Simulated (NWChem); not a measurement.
Species: C$_{2}$H$_{7}$AlO; SMILES [CH3][Al]([CH3])[OH]

```xyz
11

Al     0.0480    -0.0045     0.0005
C     -0.9966    -1.6505    -0.0004
H     -0.3509    -2.5415    -0.0367
H     -1.6840    -1.6945    -0.8622
H     -1.6263    -1.7274     0.9025
C     -0.7557     1.7818     0.0002
H     -1.3599     1.9356    -0.9110
H     -0.0228     2.6025     0.0521
H     -1.4486     1.9002     0.8511
O      1.7484    -0.2125    -0.0005
H      2.3942     0.4954     0.0029
```
Atoms are numbered in this order, from 1.

All runs: NWChem. Pople sets run with spherical d functions. The geometry was optimised at PBE0/def2-SVP.

### Question
Among these, which level gives the highest value of “dipole (D)”?
A. TPSS/6-311++G**
B. TPSS/6-31+G*
C. TPSS/3-21G
D. TPSS/STO-3G

### Answer
C, TPSS/3-21G. Values: TPSS/STO-3G 1.12; TPSS/6-311++G** 1.37; TPSS/6-31+G* 1.41; TPSS/3-21G 1.50
